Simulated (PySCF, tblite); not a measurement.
# C6H13PS: infrared bands, NMR shifts and electronic excitations in gas and solvents

Aim: compute the infrared bands, NMR shifts and electronic excitations of C6H13PS (`C/C=C\P(C)CSC`), and see what a dielectric continuum does where one was used.

The runs use tblite 0.8.0 and PySCF 2.14.0, with density-fitted response routines of our own; the level of theory stands in each step. All values are computed, except where a source is named. Atoms count from 0, in the outputs and in this text.

## 1. The molecule as given

21 atoms, charge 0, multiplicity 1; geometry from: force field or distance geometry start.

Bonds of the start (Å): C0–C1 1.51, C1–C2 1.36, C2–P3 1.82, P3–C4 1.85, P3–C5 1.81, C5–S6 1.80, S6–C7 1.81, C0–H8 1.10, C0–H9 1.09, C0–H10 1.13, C1–H11 1.10, C2–H12 1.10, C4–H13 1.12, C4–H14 1.13, C4–H15 1.13, C5–H16 1.13, C5–H17 1.12, C7–H18 1.12, C7–H19 1.11, C7–H20 1.12.

## 2. Geometry optimisation with GFN2-xTB

The job: settings as JSON, then the geometry in Å.

```
{"job": {"kind": "relax", "xc": "GFN2-xTB", "basis": "xTB"}, "charge": 0, "multiplicity": 1}
C     -2.685400     1.404700     0.023600
C     -2.906800    -0.027700    -0.382500
C     -1.877900    -0.910400    -0.279200
P     -0.227000    -0.408600     0.307000
C      0.819400    -1.825400     0.865400
C      0.579400     0.843300    -0.723600
S      2.267800     0.349600    -1.105000
C      3.361500     0.308700     0.334400
H     -2.279000     1.990100    -0.810000
H     -2.077300     1.391500     0.933800
H     -3.682000     1.848600     0.309200
H     -3.898900    -0.357200    -0.736000
H     -2.127100    -1.937700    -0.581600
H      1.607700    -2.135700     0.131100
H      1.379200    -1.499700     1.786200
H      0.208900    -2.725400     1.174600
H      0.615100     1.811200    -0.144800
H      0.064300     1.014200    -1.707700
H      3.682500    -0.753900     0.485100
H      2.881900     0.706300     1.257400
H      4.284700     0.930400     0.171300
```

The run is started by

```bash
OMP_NUM_THREADS=1 python probes_run.py task.json out
```

This one command runs all jobs of the session in turn.

The program printed:

```text
step      E/eV     max force
  0    -683.82152    4.073
  1    -684.28145    2.917
  2    -684.59743    1.271
  3    -684.70248    1.094
  4    -684.79345    0.622
  5    -684.84753    0.727
  6    -684.91753    0.769
  7    -684.98739    0.723
  8    -685.06157    0.749
  9    -685.13428    0.665
 10    -685.19400    0.520
 11    -685.22967    0.448
 12    -685.25356    0.406
 13    -685.27751    0.379
 14    -685.30154    0.444
 15    -685.32668    0.377
 16    -685.35053    0.349
 17    -685.37026    0.320
 18    -685.38437    0.259
 19    -685.39452    0.226
 20    -685.40341    0.231
 21    -685.41230    0.262
 22    -685.41980    0.221
 23    -685.42489    0.127
 24    -685.42840    0.106
 25    -685.43164    0.139
 26    -685.43474    0.163
 27    -685.43723    0.119
 28    -685.43908    0.084
 29    -685.44082    0.086
 30    -685.44282    0.098
 31    -685.44472    0.087
 32    -685.44623    0.076
 33    -685.44749    0.084
 34    -685.44882    0.079
 35    -685.45027    0.084
 36    -685.45151    0.065
 37    -685.45240    0.076
 38    -685.45320    0.083
 39    -685.45426    0.097
 40    -685.45576    0.140
 41    -685.45750    0.158
 42    -685.45930    0.138
 43    -685.46128    0.121
 44    -685.46392    0.138
 45    -685.46693    0.155
 46    -685.46997    0.130
 47    -685.47249    0.111
 48    -685.47515    0.162
 49    -685.47756    0.161
 50    -685.48064    0.143
 51    -685.48290    0.080
 52    -685.48372    0.072
 53    -685.48460    0.069
 54    -685.48551    0.093
 55    -685.48649    0.090
 56    -685.48748    0.071
 57    -685.48834    0.066
 58    -685.48915    0.068
 59    -685.48992    0.070
 60    -685.49071    0.073
 61    -685.49139    0.077
 62    -685.49191    0.061
 63    -685.49234    0.044
 64    -685.49283    0.056
 65    -685.49335    0.055
 66    -685.49384    0.051
 67    -685.49426    0.049
 68    -685.49469    0.049
 69    -685.49521    0.073
 70    -685.49593    0.073
 71    -685.49689    0.084
 72    -685.49839    0.111
 73    -685.50085    0.144
 74    -685.50472    0.228
 75    -685.50907    0.243
 76    -685.51400    0.177
 77    -685.50589    0.452
 78    -685.52128    0.170
 79    -685.52460    0.139
 80    -685.53335    0.294
 81    -685.53623    0.109
 82    -685.53950    0.157
 83    -685.54213    0.190
 84    -685.54413    0.107
 85    -685.54676    0.080
 86    -685.54905    0.094
 87    -685.55188    0.120
 88    -685.55575    0.125
 89    -685.55341    0.375
 90    -685.56166    0.102
 91    -685.56393    0.099
 92    -685.56736    0.199
 93    -685.56954    0.133
 94    -685.57295    0.078
 95    -685.57570    0.172
 96    -685.57725    0.097
 97    -685.57852    0.095
 98    -685.58119    0.180
 99    -685.58242    0.081
100    -685.58408    0.081
101    -685.58551    0.085
102    -685.58681    0.062
103    -685.58747    0.053
104    -685.58812    0.080
105    -685.58883    0.080
106    -685.59015    0.076
107    -685.59123    0.061
108    -685.59248    0.069
109    -685.59336    0.063
110    -685.59415    0.068
111    -685.59498    0.074
112    -685.59603    0.090
113    -685.59730    0.085
114    -685.59875    0.096
115    -685.60037    0.087
116    -685.60238    0.083
117    -685.60479    0.090
118    -685.60771    0.124
119    -685.61115    0.138
120    -685.61491    0.176
121    -685.61854    0.139
122    -685.62130    0.127
123    -685.62365    0.116
124    -685.62576    0.119
125    -685.62816    0.111
126    -685.62940    0.104
127    -685.63066    0.069
128    -685.63186    0.073
129    -685.63304    0.075
130    -685.63460    0.078
131    -685.63566    0.091
132    -685.63638    0.076
133    -685.63715    0.068
134    -685.63802    0.061
135    -685.63861    0.059
136    -685.63938    0.059
137    -685.64001    0.050
138    -685.64058    0.058
139    -685.64131    0.081
140    -685.64218    0.104
141    -685.64305    0.097
142    -685.64373    0.055
143    -685.64415    0.038
144    -685.64446    0.047
145    -685.64477    0.055
146    -685.64518    0.050
147    -685.64551    0.041
148    -685.64579    0.036
149    -685.64603    0.035
150    -685.64629    0.037
151    -685.64655    0.035
152    -685.64678    0.029
153    -685.64695    0.028
154    -685.64709    0.027
155    -685.64725    0.030
156    -685.64744    0.033
157    -685.64761    0.031
158    -685.64780    0.033
159    -685.64808    0.041
160    -685.64840    0.041
161    -685.64871    0.036
162    -685.64897    0.036
163    -685.64926    0.035
164    -685.64965    0.052
165    -685.65010    0.060
166    -685.65048    0.052
167    -685.65069    0.041
168    -685.65088    0.036
169    -685.65104    0.029
170    -685.65119    0.029
171    -685.65130    0.022
172    -685.65138    0.015
173    -685.65143    0.016
174    -685.65147    0.018
175    -685.65153    0.019
176    -685.65159    0.017
177    -685.65165    0.019
178    -685.65171    0.018
179    -685.65177    0.021
180    -685.65184    0.022
181    -685.65194    0.024
182    -685.65204    0.022
183    -685.65211    0.019
184    -685.65216    0.026
185    -685.65222    0.019
186    -685.65229    0.019
187    -685.65238    0.019
188    -685.65242    0.014
189    -685.65248    0.014
190    -685.65254    0.017
191    -685.65261    0.025
192    -685.65271    0.023
193    -685.65281    0.020
194    -685.65289    0.017
195    -685.65295    0.016
196    -685.65302    0.017
197    -685.65310    0.020
198    -685.65318    0.021
199    -685.65323    0.015
200    -685.65326    0.011
201    -685.65328    0.007
```

The steps of the relaxation: (not every step is listed)

```tsv
step	energy from step 0 (eV)	largest force (eV/Å)
0	0.0000	4.0727
1	-0.4599	2.9169
2	-0.7759	1.2706
3	-0.8810	1.0942
4	-0.9719	0.6224
5	-1.0260	0.7268
6	-1.0960	0.7689
7	-1.1659	0.7234
8	-1.2400	0.7485
26	-1.6132	0.1628
44	-1.6424	0.1385
62	-1.6704	0.0614
80	-1.7118	0.2942
98	-1.7597	0.1799
116	-1.7809	0.0830
134	-1.8165	0.0609
152	-1.8253	0.0291
170	-1.8297	0.0289
188	-1.8309	0.0141
196	-1.8315	0.0175
197	-1.8316	0.0200
198	-1.8317	0.0213
199	-1.8317	0.0150
200	-1.8317	0.0110
201	-1.8318	0.0073
```

Close pairs (by a distance rule), those that changed most:

```tsv
bond	before (Å)	after (Å)	change (Å)
P3–C5	1.811	1.875	+0.064
C4–H15	1.131	1.089	-0.041
C0–H10	1.128	1.089	-0.038
C7–H20	1.125	1.087	-0.038
C5–H16	1.128	1.092	-0.037
C4–H14	1.126	1.090	-0.036
C7–H18	1.120	1.085	-0.036
C5–H17	1.124	1.091	-0.033
```

The final coordinates are the input of the step that follows.

## 3. Harmonic vibrations with GFN2-xTB

The job: settings as JSON, then the geometry in Å.

```
{"job": {"kind": "ir", "xc": "GFN2-xTB", "basis": "xTB"}, "charge": 0, "multiplicity": 1}
C     -2.261401     1.658710     0.290880
C     -2.507914     0.297421    -0.258724
C     -1.651758    -0.714252    -0.188838
P     -0.023559    -0.611523     0.625110
C      0.438654    -2.395608     0.540636
C      0.908177    -0.053728    -0.903640
S      2.707253    -0.089952    -0.662998
C      2.837524     1.177647     0.623587
H     -2.197127     2.387947    -0.517250
H     -1.331449     1.673673     0.857815
H     -3.082922     1.958590     0.940540
H     -3.464014     0.157968    -0.751589
H     -1.914890    -1.681600    -0.601500
H      0.232312    -2.813853    -0.444879
H      1.502133    -2.491282     0.757789
H     -0.122812    -2.940977     1.298109
H      0.614438     0.965626    -1.161900
H      0.697749    -0.716353    -1.744753
H      3.877222     1.218013     0.930169
H      2.205972     0.893316     1.462333
H      2.527491     2.137157     0.218037
```

The program printed:

```text
mode    cm-1     km/mol
  1      28.9      0.56
  2      35.4      1.43
  3      87.9      5.84
  4     115.5      0.56
  5     144.6      0.80
  6     157.1      2.97
  7     165.8      0.23
  8     171.4      0.11
  9     194.1      0.98
 10     258.6      0.32
 11     285.3      0.36
 12     309.2      0.38
 13     382.8      0.16
 14     525.5      4.95
 15     656.4      0.47
 16     703.9     12.10
 17     718.2     10.60
 18     728.6      1.81
 19     744.3     12.17
 20     756.0     40.37
 21     763.0      6.12
 22     879.5     27.25
 23     889.4     15.49
 24     904.2      0.29
 25     948.3      9.83
 26     950.8     14.47
 27     979.5     13.23
 28    1036.1      0.85
 29    1064.9      2.41
 30    1075.9      6.21
 31    1146.4     19.76
 32    1214.0      3.63
 33    1306.6     15.14
 34    1314.7      0.71
 35    1319.8      1.93
 36    1394.6      7.37
 37    1394.8      1.75
 38    1436.7      4.66
 39    1442.4      5.34
 40    1447.9      4.24
 41    1448.1      8.15
 42    1462.6      4.10
 43    1473.4      9.58
 44    1677.3     25.85
 45    2947.3      7.92
 46    2959.9      3.41
 47    2976.1      8.20
 48    2992.5     22.22
 49    3003.2     12.07
 50    3005.5     11.59
 51    3007.0      4.65
 52    3008.4      4.78
 53    3011.8      1.60
 54    3014.2     37.17
 55    3018.0     11.53
 56    3031.2    101.24
 57    3063.5      5.05
```

The strongest bands and the atoms that carry them (share of the mass-weighted mode):

```tsv
cm⁻¹	km/mol	atoms
756	40.4	P3 32 %, C4 27 %, C2 14 %
880	27.2	H14 34 %, H15 27 %, C4 17 %
889	15.5	H13 41 %, C4 14 %, H15 13 %
1146	19.8	H16 50 %, H17 33 %, C5 16 %
1677	25.9	C1 54 %, C2 40 %
2992	22.2	H8 77 %, H10 14 %
3014	37.2	H10 48 %, H12 18 %, H9 17 %
3031	101.2	H11 64 %, H12 13 %, H9 13 %
```

## 4. Geometry optimisation at PBE0-D3(BJ)/def2-SVP

The job: settings as JSON, then the geometry in Å.

```
{"job": {"xc": "PBE0", "basis": "def2-SVP", "d3": "d3bj", "grid": 1, "shake": 0.01, "kind": "geom"}, "charge": 0, "multiplicity": 1}
C     -2.240990     1.633150     0.295060
C     -2.513590     0.292890    -0.260880
C     -1.671960    -0.716570    -0.197490
P      0.009670    -0.609270     0.621580
C      0.435840    -2.402290     0.530080
C      0.904270    -0.048910    -0.906030
S      2.716830    -0.091950    -0.662760
C      2.852980     1.183100     0.618530
H     -2.198960     2.393350    -0.497900
H     -1.334150     1.671240     0.867840
H     -3.091790     1.955670     0.949370
H     -3.458210     0.158880    -0.744890
H     -1.943170    -1.671390    -0.611100
H      0.215630    -2.811090    -0.437870
H      1.497690    -2.502050     0.758050
H     -0.123340    -2.926920     1.305580
H      0.616380     0.976740    -1.163960
H      0.688490    -0.710510    -1.738930
H      3.875070     1.210180     0.932460
H      2.181030     0.900220     1.467250
H      2.511100     2.137770     0.208400
```

The program printed:

```text
step   0  E = -975.03943969  max force = 0.032009
step   1  E = -975.04628261  max force = 0.005403
step   2  E = -975.04645434  max force = 0.001290
step   3  E = -975.04636625  max force = 0.003538
step   4  E = -975.04652715  max force = 0.000934
step   5  E = -975.04654233  max force = 0.001499
step   6  E = -975.04657921  max force = 0.000383
step   7  E = -975.04663797  max force = 0.000652
step   8  E = -975.04671565  max force = 0.000916
step   9  E = -975.04679582  max force = 0.000661
step  10  E = -975.04683882  max force = 0.000250
step  11  E = -975.04685845  max force = 0.000851
step  12  E = -975.04688619  max force = 0.001016
step  13  E = -975.04690951  max force = 0.000621
step  14  E = -975.04691431  max force = 0.000189
optimisation converged
```

Run time: 4.7 min. Hardware: 1 thread of Arm Neoverse V1, shared host; peak memory 0.87 GiB.

Relaxation path: (the energy doesn't fall at every step)

```tsv
step	energy from step 0 (eV)	largest force component (eV/Å)
0	0.0000	1.6460
1	-0.1862	0.2778
2	-0.1909	0.0663
3	-0.1885	0.1819
4	-0.1929	0.0480
5	-0.1933	0.0771
6	-0.1943	0.0197
7	-0.1959	0.0335
8	-0.1980	0.0471
9	-0.2002	0.0340
10	-0.2013	0.0129
11	-0.2019	0.0438
12	-0.2026	0.0522
13	-0.2033	0.0319
14	-0.2034	0.0097
```

Close pairs (by a distance rule), those that changed most:

```tsv
bond	before (Å)	after (Å)	change (Å)
C2–P3	1.874	1.827	-0.046
C7–H18	1.070	1.099	+0.029
C1–H11	1.070	1.099	+0.029
C4–H13	1.074	1.102	+0.029
C0–H9	1.073	1.099	+0.026
C1–C2	1.316	1.342	+0.026
C2–H12	1.075	1.100	+0.024
C7–H19	1.119	1.100	-0.019
```

The next job starts from the end point, and lists it.

```tsv
at the end point	value
point group (found at 0.08 Å tolerance)	C1
rotational constants (GHz, main isotopes)	2.383, 0.716, 0.631
dipole moment (D)	1.62
```

## 5. Shielding tensors: PBE0/pcSseg-1

The job: settings as JSON, then the geometry in Å.

```
{"job": {"kind": "nmr", "xc": "PBE0", "basis": "pcSseg-1"}, "charge": 0, "multiplicity": 1}
C     -2.647510     1.493806     0.652100
C     -2.586568     0.345020    -0.297039
C     -1.567037    -0.510330    -0.467338
P      0.014207    -0.440634     0.445644
C      0.297804    -2.242694     0.725370
C      1.153963    -0.205034    -1.018864
S      2.904214    -0.333478    -0.573995
C      3.089912     1.180106     0.391559
H     -2.763310     2.444285     0.104476
H     -1.744640     1.557498     1.275674
H     -3.527607     1.406755     1.310585
H     -3.480508     0.195678    -0.918119
H     -1.680554    -1.311488    -1.211967
H      0.059600    -2.850204    -0.163130
H      1.358954    -2.382405     0.980981
H     -0.316153    -2.586159     1.570582
H      0.950055     0.776857    -1.476816
H      0.976662    -0.973890    -1.789360
H      4.107614     1.174874     0.805782
H      2.365523     1.210338     1.218825
H      2.967393     2.073224    -0.240220
```

Method: GIAO PBE0/pcSseg-1 NMR shielding, non-relativistic, gas phase.

The program printed:

```text
coarse grid: 17824 points
cycle   1  E = -975.2658624518  dE =  5.439e-01  |g| = 4.102e-01  |ddm| = 4.110e+00
cycle   2  E = -975.2663059245  dE = -4.435e-04  |g| = 4.181e-01  |ddm| = 7.785e-01
cycle   3  E = -975.3117079787  dE = -4.540e-02  |g| = 5.048e-02  |ddm| = 3.872e-01
cycle   4  E = -975.3121057323  dE = -3.978e-04  |g| = 3.457e-02  |ddm| = 9.715e-02
cycle   5  E = -975.3124003048  dE = -2.946e-04  |g| = 7.885e-03  |ddm| = 3.483e-02
cycle   6  E = -975.3124159834  dE = -1.568e-05  |g| = 2.263e-03  |ddm| = 1.017e-02
cycle   7  E = -975.3124171316  dE = -1.148e-06  |g| = 4.424e-04  |ddm| = 2.716e-03
final grid: 160760 points
cycle   8  E = -975.3641470947  dE = -2.831e-05  |g| = 1.035e-02  |ddm| = 3.054e-02
cycle   9  E = -975.3641342969  dE =  1.280e-05  |g| = 1.258e-02  |ddm| = 2.020e-02
cycle  10  E = -975.3641741768  dE = -3.988e-05  |g| = 8.074e-04  |ddm| = 1.204e-02
cycle  11  E = -975.3641743442  dE = -1.674e-07  |g| = 2.517e-04  |ddm| = 1.160e-03
cycle  12  E = -975.3641743588  dE = -1.455e-08  |g| = 8.737e-05  |ddm| = 2.652e-04
cycle  13  E = -975.3641743605  dE = -1.715e-09  |g| = 3.177e-05  |ddm| = 9.739e-05
cycle  14  E = -975.3641743607  dE = -2.490e-10  |g| = 7.417e-06  |ddm| = 3.990e-05
converged SCF energy = -975.3641743607

GIAO shielding tensors (ppm)
atom      isotropic    diamagn.    paramagn.     s11        s22        s33       span
  0 C      164.371     249.544     -85.172    148.422    164.189    180.502     32.080
  1 C       30.962     255.711    -224.749    -91.640     30.453    154.073    245.713
  2 C       43.325     264.751    -221.425    -62.964     62.206    130.733    193.697
  3 P      412.874     968.533    -555.659    366.209    420.542    451.871     85.662
  4 C      170.353     253.957     -83.604    159.561    163.632    187.868     28.307
  5 C      144.419     254.579    -110.160    127.675    144.685    160.897     33.222
  6 S      580.629    1056.184    -475.555    446.046    513.850    781.991    335.945
  7 C      165.276     249.995     -84.719    148.656    162.461    184.711     36.055
  8 H       29.612      28.746       0.865     26.277     26.931     35.627      9.350
  9 H       28.347      31.670      -3.322     22.990     29.550     32.503      9.513
 10 H       29.584      27.127       2.458     25.968     26.758     36.027     10.059
 11 H       24.774      29.915      -5.141     22.313     23.757     28.253      5.940
 12 H       25.559      33.419      -7.859     23.176     23.965     29.537      6.361
 13 H       30.646      31.460      -0.814     26.980     27.837     37.121     10.141
 14 H       29.527      30.583      -1.056     23.916     29.311     35.355     11.439
 15 H       30.342      30.339       0.003     25.730     27.389     37.906     12.177
 16 H       29.093      33.329      -4.236     23.311     29.564     34.405     11.094
 17 H       29.297      32.627      -3.330     23.613     29.189     35.088     11.475
 18 H       29.661      27.496       2.165     24.546     26.346     38.090     13.544
 19 H       28.601      30.833      -2.232     22.357     29.169     34.278     11.921
 20 H       29.438      29.402       0.036     24.783     26.505     37.025     12.242
```

Run time: 40 s. Hardware: 1 thread of Arm Neoverse V1, shared host; peak memory 1 GiB.

Shifts follow as δ = σ(reference) − σ, with reference shieldings (ppm) from runs at the same level and on the same kind of geometry: 1H TMS 31.27, 13C TMS 184.4, 31P H3PO4 310.1, 33S CS2 496. The references are single molecules in the gas phase, so shifts against H2O, NH3, PH3, H3PO4 or CFCl3 are not on the usual liquid scales and can be off by tens of ppm. Atoms listed in one row are averaged.

```tsv
atoms	environment	σ (ppm)	δ (ppm)	δ scaled to CDCl3
C1	alkene CH	31.0	153.4	148.5
C2	alkene CH	43.3	141.1	136.5
C5	sp3 CH2 bonded to P and S	144.4	40.0	34.8
C0	allylic methyl carbon	164.4	20.0	19.0
C7	methyl carbon bonded to S	165.3	19.1	14.5
C4	methyl carbon bonded to P	170.4	14.1	13.1
H11	hydrogen on an alkene CH	24.77	6.49	6.37
H12	hydrogen on an alkene CH	25.56	5.71	5.63
H8, H9, H10	hydrogen on an allylic methyl carbon	29.18	2.09	2.19
H16, H17	hydrogen on an sp3 CH2 bonded to P and S	29.19	2.07	2.18
H18, H19, H20	hydrogen on a methyl carbon bonded to S	29.23	2.03	2.14
H13, H14, H15	hydrogen on a methyl carbon bonded to P	30.17	1.10	1.25
P3	phosphorus bonded to 3 C	412.9	-102.7	–
S6	sulfide sulfur	581	-85	–
```

The scaled column applies a straight-line fit of computed shieldings to shifts measured in CDCl3, with any fitted terms for Cl, Br or S neighbours (root-mean-square error 0.21 ppm for H, 2.0 ppm for C).

Charges from the same density, by scheme (e):

```tsv
atoms	Mulliken	IAO	Hirshfeld	ESP fit
C0	-0.25	-0.42	-0.12	0.19
C1	-0.19	-0.10	-0.03	-0.16
C2	-0.38	-0.37	-0.11	-0.20
P3	0.35	0.49	0.16	0.16
C4	-0.47	-0.60	-0.17	-0.57
C5	-0.51	-0.53	-0.12	-0.34
S6	-0.04	0.09	0.00	-0.20
C7	-0.40	-0.50	-0.12	-0.14
```

Mayer bond orders: C0–C1 1.07, C1–C2 1.94, C2–P3 0.94, P3–C4 1.00, P3–C5 0.90, C5–S6 1.00, S6–C7 0.99.

(Part 1 of 2 ends here.)
